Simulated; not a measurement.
# CH4BFO: molecular dynamics

Purpose: to follow the molecule's vibrations and see whether its bonds hold. The start is relaxed first. Runs: 150 steps of 1 fs under a Nosé-Hoover thermostat at 1500 K; 150 steps of 1 fs at constant energy, with velocities drawn for 1500 K. SMILES of the start: CB(O)F.

Program: an electronic-structure code. Level of theory: RKS PBE-D4/def2-SVP. These are calculated values, not measurements.

## (1) Starting point

Bond lengths: B1–F2 1.320 Å, B1–O3 1.410 Å, O3–H4 1.010 Å, B1–C5 1.600 Å, C5–H6 1.110 Å, C5–H7 1.110 Å, C5–H8 1.110 Å. Angles: F2–B1–O3 120.0°, F2–B1–C5 120.0°, O3–B1–C5 120.0°, B1–O3–H4 109.5°, B1–C5–H6 109.5°, B1–C5–H7 109.5°, B1–C5–H8 109.5°, H6–C5–H7 109.4°, H6–C5–H8 109.4°, H7–C5–H8 109.4°.

Structure file:

```xyz
8

B     0.0000    0.0000    0.0000
F     0.0000    0.0000    1.3200
O     1.2211    0.0000   -0.7050
H     1.5209   -0.9519   -0.8599
C    -1.3856    0.0000   -0.8000
H    -1.9458   -0.9305   -0.5708
H    -1.9898    0.8797   -0.4946
H    -1.1839    0.0508   -1.8903
```

## (2) Relaxing the start

File input.yaml:

```yaml
crystal:
  periodic: [false, false, false]
  atoms:
    - { symbol: B, position_ang: [0.0, 0.0, 0.0] }
    - { symbol: F, position_ang: [0.0, 0.0, 1.32] }
    - { symbol: O, position_ang: [1.2211, 0.0, -0.705] }
    - { symbol: H, position_ang: [1.5209, -0.9519, -0.8599] }
    - { symbol: C, position_ang: [-1.3856, 0.0, -0.8] }
    - { symbol: H, position_ang: [-1.9458, -0.9305, -0.5708] }
    - { symbol: H, position_ang: [-1.9898, 0.8797, -0.4946] }
    - { symbol: H, position_ang: [-1.1839, 0.0508, -1.8903] }
basis:
  gaussian: { orbitals: def2-SVP }
hamiltonian:
  xc: pbe
  dispersion: d4
relax:
  f_tol: 0.02
  max_steps: 40
output:
  orbitals: {}
```

Started as:

```
dft run input.yaml --threads 1 --pin off --max-ram 2048MiB --backend cpu --events-out ev --progress --plain --runs-dir out
```

The program printed, shortened:

```text
Warning: RAYON_NUM_THREADS=1 ignored (pool sized by the plan → 1); use --threads N
[...]
Functional definition: PBE
[...]
835 factors; their error is unknown
[...]
mean field -6532.89993598 eV, -240.0796444888 hartree, gradient 2.0e-5 eV, S^2 0.000000; 0 other end points of the search recorded, 0 dependent functions left out
[...]
reference -6532.89996569 eV, -240.0796455805 hartree; 16, 16 occupied and 60, 60 virtual orbitals, 835 factors
relax step   1: F+E_penalty+E_count = -6532.99835364 eV  Δ(F+E_penalty+E_count) = +0.000e0 eV  max|allowed force component| = 1.960e0 eV/Å  Δτ_max = 0.0000 Å  (25 SCF iters, accepted)
[...]
relax step   3: F+E_penalty+E_count = -6533.12464401 eV  Δ(F+E_penalty+E_count) = -5.308e-2 eV  max|allowed force component| = 5.271e-1 eV/Å  Δτ_max = 0.0768 Å  (27 SCF iters, accepted)
[...]
relax step   5: F+E_penalty+E_count = -6533.31072446 eV  Δ(F+E_penalty+E_count) = -1.083e-1 eV  max|allowed force component| = 1.340e0 eV/Å  Δτ_max = 0.1629 Å  (33 SCF iters, accepted)
[...]
relax step   7: F+E_penalty+E_count = -6533.55095283 eV  Δ(F+E_penalty+E_count) = -1.524e-1 eV  max|allowed force component| = 5.024e-1 eV/Å  Δτ_max = 0.2000 Å  (33 SCF iters, accepted)
[...]
relax step   9: F+E_penalty+E_count = -6533.62434711 eV  Δ(F+E_penalty+E_count) = -9.193e-3 eV  max|allowed force component| = 8.621e-2 eV/Å  Δτ_max = 0.1283 Å  (26 SCF iters, accepted)
[...]
relax step  10: F+E_penalty+E_count = -6533.62546586 eV  Δ(F+E_penalty+E_count) = -1.119e-3 eV  max|allowed force component| = 1.159e-1 eV/Å  Δτ_max = 0.0310 Å  (26 SCF iters, accepted)
[...]
relax step  11: F+E_penalty+E_count = -6533.62625717 eV  Δ(F+E_penalty+E_count) = -7.913e-4 eV  max|allowed force component| = 1.151e-2 eV/Å  Δτ_max = 0.0100 Å  (27 SCF iters, accepted)
835 factors; their error is unknown
[...]
mean field -6533.52839235 eV, -240.1027398343 hartree, gradient 1.3e-5 eV, S^2 0.000000; 1 other end points of the search recorded, 0 dependent functions left out
[...]
reference -6533.52842130 eV, -240.1027408983 hartree; 16, 16 occupied and 60, 60 virtual orbitals, 835 factors
Total energy: -6533.62628612 eV, -240.1063373641 hartree
Atom 0 at    -0.023162    -0.190768    -0.170322 Å, force     0.004389    -0.001332     0.005618 eV/Å
Atom 1 at     0.102482    -0.239529     1.178146 Å, force    -0.011511     0.001497    -0.002970 eV/Å
Atom 2 at     1.103190    -0.341790    -0.921548 Å, force    -0.009251     0.002456    -0.006275 eV/Å
Atom 3 at     1.890653    -0.472096    -0.359437 Å, force     0.000248    -0.000020    -0.001026 eV/Å
Atom 4 at    -1.432431     0.031370    -0.823785 Å, force     0.008930    -0.003084     0.000427 eV/Å
Atom 5 at    -2.126471    -0.781692    -0.523218 Å, force     0.001994    -0.001504     0.003639 eV/Å
Atom 6 at    -1.886629     0.973750    -0.452239 Å, force     0.002690     0.002480     0.003771 eV/Å
Atom 7 at    -1.390734     0.068854    -1.928197 Å, force     0.002512    -0.000493    -0.003185 eV/Å
Dipole moment:     0.116991    -0.018600    -0.004983 e Å
```

It took 22 s on 1 thread of AMD EPYC 7R43 (Zen 3), shared host; peak memory 0.15 GiB.

Relaxation path:

```csv
step,energy from step 1 (eV),largest force component (eV/Å)
1,0.0000,1.9603
2,-0.0732,1.1245
3,-0.1263,0.5271
4,-0.2041,0.5958
5,-0.3124,1.3396
6,-0.4002,0.8290
7,-0.5526,0.5024
8,-0.6168,0.2571
9,-0.6260,0.0862
10,-0.6271,0.1159
11,-0.6279,0.0115
```

Step 1 is the start.

After: Bond lengths: B1–F2 1.355 Å, B1–O3 1.362 Å, O3–H4 0.976 Å, B1–C5 1.569 Å, C5–H6 1.110 Å, C5–H7 1.110 Å, C5–H8 1.106 Å. Angles: F2–B1–O3 117.9°, F2–B1–C5 120.2°, O3–B1–C5 121.9°, B1–O3–H4 111.4°, B1–C5–H6 110.2°, B1–C5–H7 110.4°, B1–C5–H8 112.8°, H6–C5–H7 106.0°, H6–C5–H8 108.6°, H7–C5–H8 108.7°.

## (3) Run 1

150 steps of 1 fs under a Nosé-Hoover thermostat at 1500 K, from the relaxed start.

File input.yaml:

```yaml
crystal:
  periodic: [false, false, false]
  atoms:
    - { symbol: B, position_ang: [-0.023162, -0.190768, -0.170322] }
    - { symbol: F, position_ang: [0.102482, -0.239529, 1.178146] }
    - { symbol: O, position_ang: [1.10319, -0.34179, -0.921548] }
    - { symbol: H, position_ang: [1.890653, -0.472096, -0.359437] }
    - { symbol: C, position_ang: [-1.432431, 0.03137, -0.823785] }
    - { symbol: H, position_ang: [-2.126471, -0.781692, -0.523218] }
    - { symbol: H, position_ang: [-1.886629, 0.97375, -0.452239] }
    - { symbol: H, position_ang: [-1.390734, 0.068854, -1.928197] }
basis:
  gaussian: { orbitals: def2-SVP }
hamiltonian:
  xc: pbe
  dispersion: d4
md:
  timestep: 1.0
  n_steps: 150
  ensemble: nvt_nose_hoover
  temperature: 1500.0
  initial_velocities: maxwell_boltzmann
  seed: 374684
```

Started as:

```
dft run input.yaml --threads 1 --pin off --max-ram 2048MiB --backend cpu --events-out ev --progress --plain --runs-dir out
```

The program printed, shortened:

```text
Warning: RAYON_NUM_THREADS=1 ignored (pool sized by the plan → 1); use --threads N
[...]
Functional definition: PBE
[...]
835 factors; their error is unknown
[...]
mean field -6533.52840809 eV, -240.1027404125 hartree, gradient 2.3e-5 eV, S^2 0.000000; 0 other end points of the search recorded, 0 dependent functions left out
[...]
reference -6533.52843706 eV, -240.1027414772 hartree; 16, 16 occupied and 60, 60 virtual orbitals, 835 factors
md step     0: t =     0.00 fs  T =  1500.0 K  F+E_penalty+E_count = -6533.62627291 eV  E_kin = 1.163340 eV  conserved = -6532.46293292 eV  (25 SCF iters)
[...]
md step    19: t =    19.00 fs  T =   437.1 K  F+E_penalty+E_count = -6532.77355270 eV  E_kin = 0.339006 eV  conserved = -6532.44229652 eV  (29 SCF iters, 5 dispersion substeps)
[...]
md step    38: t =    38.00 fs  T =   897.0 K  F+E_penalty+E_count = -6533.08439712 eV  E_kin = 0.695674 eV  conserved = -6532.43196258 eV  (26 SCF iters, 5 dispersion substeps)
[...]
md step    57: t =    57.00 fs  T =   613.3 K  F+E_penalty+E_count = -6532.81997473 eV  E_kin = 0.475653 eV  conserved = -6532.44015894 eV  (27 SCF iters, 5 dispersion substeps)
[...]
md step    74: t =    74.00 fs  T =  1258.9 K  F+E_penalty+E_count = -6533.24177838 eV  E_kin = 0.976339 eV  conserved = -6532.44388903 eV  (28 SCF iters, 5 dispersion substeps)
md step    75: t =    75.00 fs  T =  1231.9 K  F+E_penalty+E_count = -6533.21166429 eV  E_kin = 0.955435 eV  conserved = -6532.44213337 eV  (27 SCF iters, 5 dispersion substeps)
```

## (4) The output, continued: dynamics from the start

Output, continued, shortened:

```text
md step    76: t =    76.00 fs  T =  1126.6 K  F+E_penalty+E_count = -6533.12001169 eV  E_kin = 0.873708 eV  conserved = -6532.43931028 eV  (28 SCF iters, 5 dispersion substeps)
[...]
md step    94: t =    94.00 fs  T =   602.5 K  F+E_penalty+E_count = -6532.61867660 eV  E_kin = 0.467268 eV  conserved = -6532.43604805 eV  (28 SCF iters, 5 dispersion substeps)
[...]
md step   112: t =   112.00 fs  T =  1401.5 K  F+E_penalty+E_count = -6533.08324630 eV  E_kin = 1.086944 eV  conserved = -6532.43331672 eV  (28 SCF iters, 5 dispersion substeps)
[...]
md step   130: t =   130.00 fs  T =   754.7 K  F+E_penalty+E_count = -6532.46291640 eV  E_kin = 0.585290 eV  conserved = -6532.43632985 eV  (27 SCF iters, 5 dispersion substeps)
[...]
Total energy: -6532.60820397 eV, -240.0689235349 hartree
Atom 0 at    -0.002180    -0.231123    -0.217293 Å, force    -2.842253     1.013053     1.076225 eV/Å
Atom 1 at     0.139347    -0.069288     1.181849 Å, force    -0.197580    -0.259608    -1.640400 eV/Å
Atom 2 at     1.113001    -0.507726    -0.886797 Å, force    -1.514812    -0.167692    -2.520122 eV/Å
Atom 3 at     1.692035    -0.506250    -0.173395 Å, force     3.236451    -0.279439     2.285508 eV/Å
Atom 4 at    -1.490061     0.050884    -0.848909 Å, force     0.667430    -2.234869    -1.354710 eV/Å
Atom 5 at    -1.557106    -0.088384    -2.113109 Å, force     0.215816     1.427366     3.310704 eV/Å
Atom 6 at    -2.128218    -0.868903    -0.604400 Å, force     0.513262     0.690823     0.252118 eV/Å
Atom 7 at    -1.908762     0.877714    -0.190457 Å, force    -0.078314    -0.189633    -1.409322 eV/Å
Dipole moment:     0.071605    -0.060578    -0.005109 e Å
```

Run time: 3 min. Hardware: 1 thread of AMD EPYC 7R43 (Zen 3), shared host; peak memory 0.14 GiB.

## (5) Frames and traces

The trajectory, every 11 steps (energies from step 0):

```csv
time (fs),T (K),potential energy change (meV/atom),conserved energy change (meV/atom)
0.0,1500,0.0,0.00
11.0,976,52.1,0.99
22.0,808,69.0,0.68
33.0,996,53.8,1.33
44.0,809,75.8,1.32
55.0,479,113.5,3.11
66.0,835,84.2,3.16
77.0,987,77.4,2.71
88.0,837,99.5,2.67
99.0,1226,68.4,1.90
110.0,1573,47.4,2.60
121.0,1491,65.5,1.15
132.0,1003,122.9,3.46
143.0,1778,55.7,2.08
150.0,1155,127.3,6.22
```

time (fs), T (K) and a bar:
```
      0.0       1500 #########################
      7.0        781 ###########
     13.0        705 #########
     20.0        243 
     26.0        633 ########
     33.0        996 ###############
     39.0       1027 ###############
     46.0        802 ###########
     52.0        834 ############
     59.0        597 #######
     65.0        765 ##########
     72.0       1078 ################
     78.0        852 ############
     85.0       1067 ################
     91.0        472 ####
     98.0       1184 ##################
    104.0       1026 ###############
    111.0       1582 ##########################
    117.0        975 ##############
    124.0       1025 ###############
    130.0        755 ##########
    137.0        961 ##############
    143.0       1778 ##############################
    150.0       1155 ##################
```

Maxima of the velocity power spectrum (cm⁻¹, relative height; resolution about 440 cm⁻¹): 440 (100), 1390 (77), 3000 (71).

## (6) Frames from the trajectory

Extended XYZ, with forces in eV/Å:

```xyz
8
time_fs=19.0 T=437 dE=0.8527
B    -0.070   -0.107   -0.199    1.747   -1.203   -2.041
F     0.161   -0.239    1.092   -1.212    0.366    2.414
O     1.189   -0.393   -0.822   -1.053    0.197    0.479
H     1.797   -0.650   -0.050   -0.959    0.522   -1.373
C    -1.560    0.073   -0.828    2.916   -3.708    1.248
H    -2.037   -0.960   -0.758    0.453    0.431    0.512
H    -2.117    0.661   -0.186   -1.787    2.088    1.140
H    -1.590    0.140   -1.867   -0.104    1.307   -2.379
8
time_fs=38.0 T=897 dE=0.5419
B    -0.017   -0.177   -0.196    1.925   -0.515    0.364
F     0.051   -0.188    1.172    0.462   -0.066   -0.501
O     1.133   -0.395   -0.947    1.084   -0.062    2.491
H     1.921   -0.521   -0.272   -1.831    0.283   -1.713
C    -1.391    0.017   -0.783   -3.933    1.383   -0.469
H    -1.947   -0.980   -0.967    0.656    0.968    0.439
H    -2.023    0.611    0.094    1.139   -1.318   -2.165
H    -1.535    0.579   -1.801    0.497   -0.674    1.554
8
time_fs=56.0 T=548 dE=0.8537
B     0.055   -0.285   -0.147   -2.162    1.525    2.039
F     0.013   -0.148    1.243    1.462   -0.616   -1.279
O     1.069   -0.384   -1.008    3.424   -0.411    0.150
H     2.083   -0.415   -0.792   -2.678   -0.019    0.035
C    -1.358    0.002   -0.789    1.029    2.484   -0.063
H    -1.777   -0.867   -1.188   -1.048   -1.834   -1.480
H    -2.147    0.556   -0.274   -0.176   -0.336    1.312
H    -1.168    0.815   -1.534    0.148   -0.793   -0.714
8
time_fs=75.0 T=1232 dE=0.4146
B    -0.052   -0.175   -0.138   -0.868   -0.077    0.965
F     0.173   -0.178    1.233   -0.592    0.113   -1.054
O     1.007   -0.399   -0.912    3.036   -0.577    1.007
H     1.786   -0.553   -0.257   -1.199    0.286   -1.518
C    -1.407    0.017   -0.926    1.688   -2.235    0.040
H    -1.608   -0.962   -1.487    0.269    1.197    0.114
H    -2.209    0.166   -0.287   -2.280    0.513    1.656
H    -1.263    0.888   -1.532   -0.054    0.780   -1.209
8
time_fs=94.0 T=602 dE=1.0076
B    -0.093   -0.115   -0.121    0.928   -0.972   -2.199
F     0.233   -0.186    1.154   -1.511    0.548    2.537
O     1.073   -0.445   -0.805   -0.687    0.279   -1.479
H     1.810   -0.648   -0.194   -0.309    0.196   -0.016
C    -1.528    0.058   -0.923    0.824   -2.002   -1.321
H    -1.431   -0.753   -1.838   -0.214    1.046    2.232
H    -2.491   -0.229   -0.297    1.553    1.092   -1.287
H    -1.500    0.923   -1.680   -0.584   -0.188    1.534
8
time_fs=112.0 T=1401 dE=0.5430
B    -0.032   -0.209   -0.170    2.047    0.040   -0.479
F     0.062   -0.116    1.216    0.227   -0.173   -1.544
O     1.118   -0.473   -0.956   -1.554    0.399    1.683
H     1.851   -0.489   -0.319    0.573   -0.166   -0.004
C    -1.385    0.015   -0.846   -0.911    2.242    3.939
H    -1.621   -0.376   -1.748   -0.616   -2.418   -3.344
H    -2.075   -0.304    0.003   -0.152    0.302   -1.078
H    -1.626    1.092   -1.099    0.385   -0.226    0.827
8
time_fs=131.0 T=836 dE=1.1170
B     0.067   -0.292   -0.173   -0.958    0.224   -0.139
F    -0.059   -0.053    1.141    2.235   -0.384    1.452
O     1.150   -0.479   -0.982   -4.099    0.153   -0.579
H     2.034   -0.544   -0.777    3.481   -0.190    1.438
C    -1.358   -0.001   -0.692    1.619   -0.201   -4.195
H    -1.465   -0.224   -1.821   -0.159    0.992    1.199
H    -2.206   -0.339   -0.212   -2.115   -1.908    1.629
H    -1.428    1.025   -0.335   -0.004    1.315   -0.805
8
time_fs=150.0 T=1155 dE=1.0181
B    -0.002   -0.231   -0.217   -2.842    1.013    1.076
F     0.139   -0.069    1.182   -0.198   -0.260   -1.640
O     1.113   -0.508   -0.887   -1.515   -0.168   -2.520
H     1.692   -0.506   -0.173    3.236   -0.279    2.285
C    -1.490    0.051   -0.849    0.667   -2.235   -1.355
H    -1.557   -0.088   -2.113    0.216    1.427    3.311
H    -2.128   -0.869   -0.604    0.513    0.691    0.252
H    -1.909    0.878   -0.191   -0.078   -0.190   -1.409
```

Reading of run 1. Against a set 1500 K the second half averages 1052 K with a spread of 319 K. The conserved energy strays from its start by at most 6.54 meV/atom, 7.3 % of the mean kinetic energy, which is poor: the step of 1 fs is too long for the fastest motion. The bonds all hold.

[end of part 1 of 2]
